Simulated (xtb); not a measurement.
# CH5PZn (SMILES [CH3][Zn][PH2]): GFN0-xTB

What is the vertical singlet–triplet gap of CH5PZn at GFN0-xTB? 

The calculation is run with xtb 6.7.1.

16 further runs of the same task are left out: 16 set aside as unsound or not needed.

## 1. The structure to begin with

CH5PZn: 8 atoms, total charge 0, spin state singlet. SMILES: `[CH3][Zn][PH2]`. Geometry: a GFN2-xTB relaxation, a rough one for these elements and not checked as a minimum.

Bond lengths: C1–Zn2 2.047 Å, Zn2–P3 2.386 Å, C1–H4 1.086 Å, C1–H5 1.083 Å, C1–H6 1.087 Å, P3–H7 1.379 Å, P3–H8 1.380 Å. Angles: C1–Zn2–P3 153.5°, Zn2–C1–H4 110.2°, Zn2–C1–H5 114.2°, Zn2–C1–H6 108.3°, Zn2–P3–H7 98.4°, Zn2–P3–H8 97.3°, H4–C1–H5 107.8°, H4–C1–H6 108.1°, H5–C1–H6 108.0°, H7–P3–H8 91.9°.

## 2. Energy and forces at GFN0-xTB

Input file input.inp:

```
$chrg 0
$spin 0
$end
```

Input file input.xyz:

```xyz
8

C     -1.02507000     1.36230000    -0.68931000
Zn     0.22342000    -0.16655000    -0.14554000
P      1.21756000    -1.65303000     1.43349000
H     -2.04418000     0.99868000    -0.78357000
H     -0.75813000     1.84406000    -1.62130000
H     -1.00694000     2.11398000     0.09539000
H      2.49678000    -1.66818000     0.91916000
H      0.89657000    -2.83126000     0.79168000
```

Launch:

```sh
xtb input.xyz --input input.inp --grad --gfn 0 --parallel 1 > run.log 2> xtb.err
```

Log:

```text
* xtb version 6.7.1
[...]
          :  # basis functions                  28          :
[...]
          :  # electrons                        16          :
[...]
 Zeroth order Hamiltonian       ...        0 min,  0.000 sec ( 13.869%)
[...]
         ::                     SUMMARY                     ::
         :::::::::::::::::::::::::::::::::::::::::::::::::::::
         :: total energy              -8.148919080733 Eh    ::
         :: gradient norm              0.026508063261 Eh/a0 ::
         :: HOMO-LUMO gap              3.625139048095 eV    ::
         ::.................................................::
         :: H0 energy                 -8.201314904089 Eh    ::
         :: repulsion energy           0.090582554947 Eh    ::
         :: electrostat energy        -0.036795634428 Eh    ::
         :: -> Gsolv                   0.000000000000 Eh    ::
         ::    -> Gsasa                0.000000000000 Eh    ::
         ::    -> Gshift               0.000000000000 Eh    ::
         :: dispersion energy         -0.001391097163 Eh    ::
         :: short-range corr.          0.000000000000 Eh    ::
         :: add. restraining           0.000000000000 Eh    ::
         :: total charge              -0.000000000000 e     ::
         :::::::::::::::::::::::::::::::::::::::::::::::::::::
[...]
         8        2.0000           -0.3864701             -10.5164 (HOMO)
         9                         -0.2532487              -6.8912 (LUMO)
[...]
     #   Z          covCN         q      C6AA      α(0)
     1   6 C        3.596    -0.240    28.981     7.870
     2  30 Zn       1.700    -0.197   122.432    21.719
     3  15 P        2.835     0.099   159.672    22.654
     4   1 H        0.925     0.106     1.732     2.058
     5   1 H        0.925     0.106     1.731     2.057
     6   1 H        0.925     0.106     1.732     2.058
     7   1 H        0.977     0.010     2.875     2.649
     8   1 H        0.977     0.011     2.869     2.647
[...]
     #   Z sym  total        # sym  WBO       # sym  WBO       # sym  WBO
 ---------------------------------------------------------------------------
     1   6 C    3.733 --     5 H    0.962     4 H    0.953     6 H    0.949
                             2 Zn   0.710     3 P    0.157
     2  30 Zn   1.817 --     3 P    0.949     1 C    0.710
     3  15 P    3.024 --     7 H    0.959     8 H    0.958     2 Zn   0.949
                             1 C    0.157
     4   1 H    0.983 --     1 C    0.953
     5   1 H    0.982 --     1 C    0.962
     6   1 H    0.983 --     1 C    0.949
     7   1 H    0.980 --     3 P    0.959
     8   1 H    0.980 --     3 P    0.958
 ---------------------------------------------------------------------------
[...]
          | TOTAL ENERGY               -8.148919080733 Eh   |
          | GRADIENT NORM               0.026508063261 Eh/α |
          | HOMO-LUMO GAP               3.625139048095 eV   |
           -------------------------------------------------
[...]
```

Standard error:

```text
normal termination of xtb
```

Run time: 0.034 s. Hardware: 1 thread of Intel Xeon Platinum 8559C (Emerald Rapids), shared host.

## 3. The triplet, same level

Input file struc.xyz:

```xyz
8
CH5PZn
C     -1.02507000     1.36230000    -0.68931000
Zn     0.22342000    -0.16655000    -0.14554000
P      1.21756000    -1.65303000     1.43349000
H     -2.04418000     0.99868000    -0.78357000
H     -0.75813000     1.84406000    -1.62130000
H     -1.00694000     2.11398000     0.09539000
H      2.49678000    -1.66818000     0.91916000
H      0.89657000    -2.83126000     0.79168000
```

Launch:

```sh
xtb struc.xyz --json --uhf 2 --grad --gfn 0 > xtb.out 2> xtb.err
```

Log (excerpt; [...] marks lines left out):

```text
* xtb version 6.7.1
[...]
          :  # basis functions                  28          :
[...]
          :  # electrons                        16          :
[...]
 Zeroth order Hamiltonian       ...        0 min,  0.000 sec ( 11.778%)
[...]
         ::                     SUMMARY                     ::
         :::::::::::::::::::::::::::::::::::::::::::::::::::::
         :: total energy              -8.015697672081 Eh    ::
         :: gradient norm              0.076427634175 Eh/a0 ::
         :: HOMO-LUMO gap              0.970911153133 eV    ::
         ::.................................................::
         :: H0 energy                 -8.068093495437 Eh    ::
         :: repulsion energy           0.090582554947 Eh    ::
         :: electrostat energy        -0.036795634428 Eh    ::
         :: -> Gsolv                   0.000000000000 Eh    ::
         ::    -> Gsasa                0.000000000000 Eh    ::
         ::    -> Gshift               0.000000000000 Eh    ::
         :: dispersion energy         -0.001391097163 Eh    ::
         :: short-range corr.          0.000000000000 Eh    ::
         :: add. restraining           0.000000000000 Eh    ::
         :: total charge              -0.000000000000 e     ::
         :::::::::::::::::::::::::::::::::::::::::::::::::::::
[...]
         9        1.0000           -0.2532487              -6.8912 (HOMO)
        10                         -0.2175684              -5.9203 (LUMO)
[...]
          | TOTAL ENERGY               -8.015697672081 Eh   |
          | GRADIENT NORM               0.076427634175 Eh/α |
          | HOMO-LUMO GAP               0.970911153133 eV   |
           -------------------------------------------------
[...]
```

Standard error:

```text
normal termination of xtb
```

It took 0.038 s on 1 thread of Intel Xeon Platinum 8559C (Emerald Rapids), shared host.

## 4. Results

At GFN0-xTB:

| quantity | value |
| --- | --- |
| singlet: total energy | -8.14892 Eh |
| singlet: dipole moment | 2.00 D |
| singlet: HOMO energy | -10.52 eV |
| singlet: LUMO energy | -6.89 eV |
| singlet: HOMO–LUMO gap | 3.63 eV |
| singlet: dispersion energy | -3.65 kJ/mol |
| singlet: largest force on an atom | 0.705 eV/Å |
| singlet: mean polarisability (D4 model) | 63.7 bohr³ |
| triplet: total energy | -8.01570 Eh |
| triplet: dipole moment | 4.55 D |
| triplet: HOMO energy (partly filled) | -6.89 eV |
| triplet: LUMO energy | -5.92 eV |
| triplet: dispersion energy | -3.65 kJ/mol |
| triplet: largest force on an atom | 2.567 eV/Å |
| triplet: mean polarisability (D4 model) | 63.7 bohr³ |
| vertical energy of the triplet above the singlet | 3.625 eV |

The method runs without spin polarisation, so open shells lack the exchange term that lowers high spin: such gaps come out too high and can have the wrong sign. The largest force (singlet) is 0.70 eV/Å: the shape isn't a stationary point for this species at this level. At this shape the triplet lies 3.63 eV (84 kcal/mol) above the singlet.
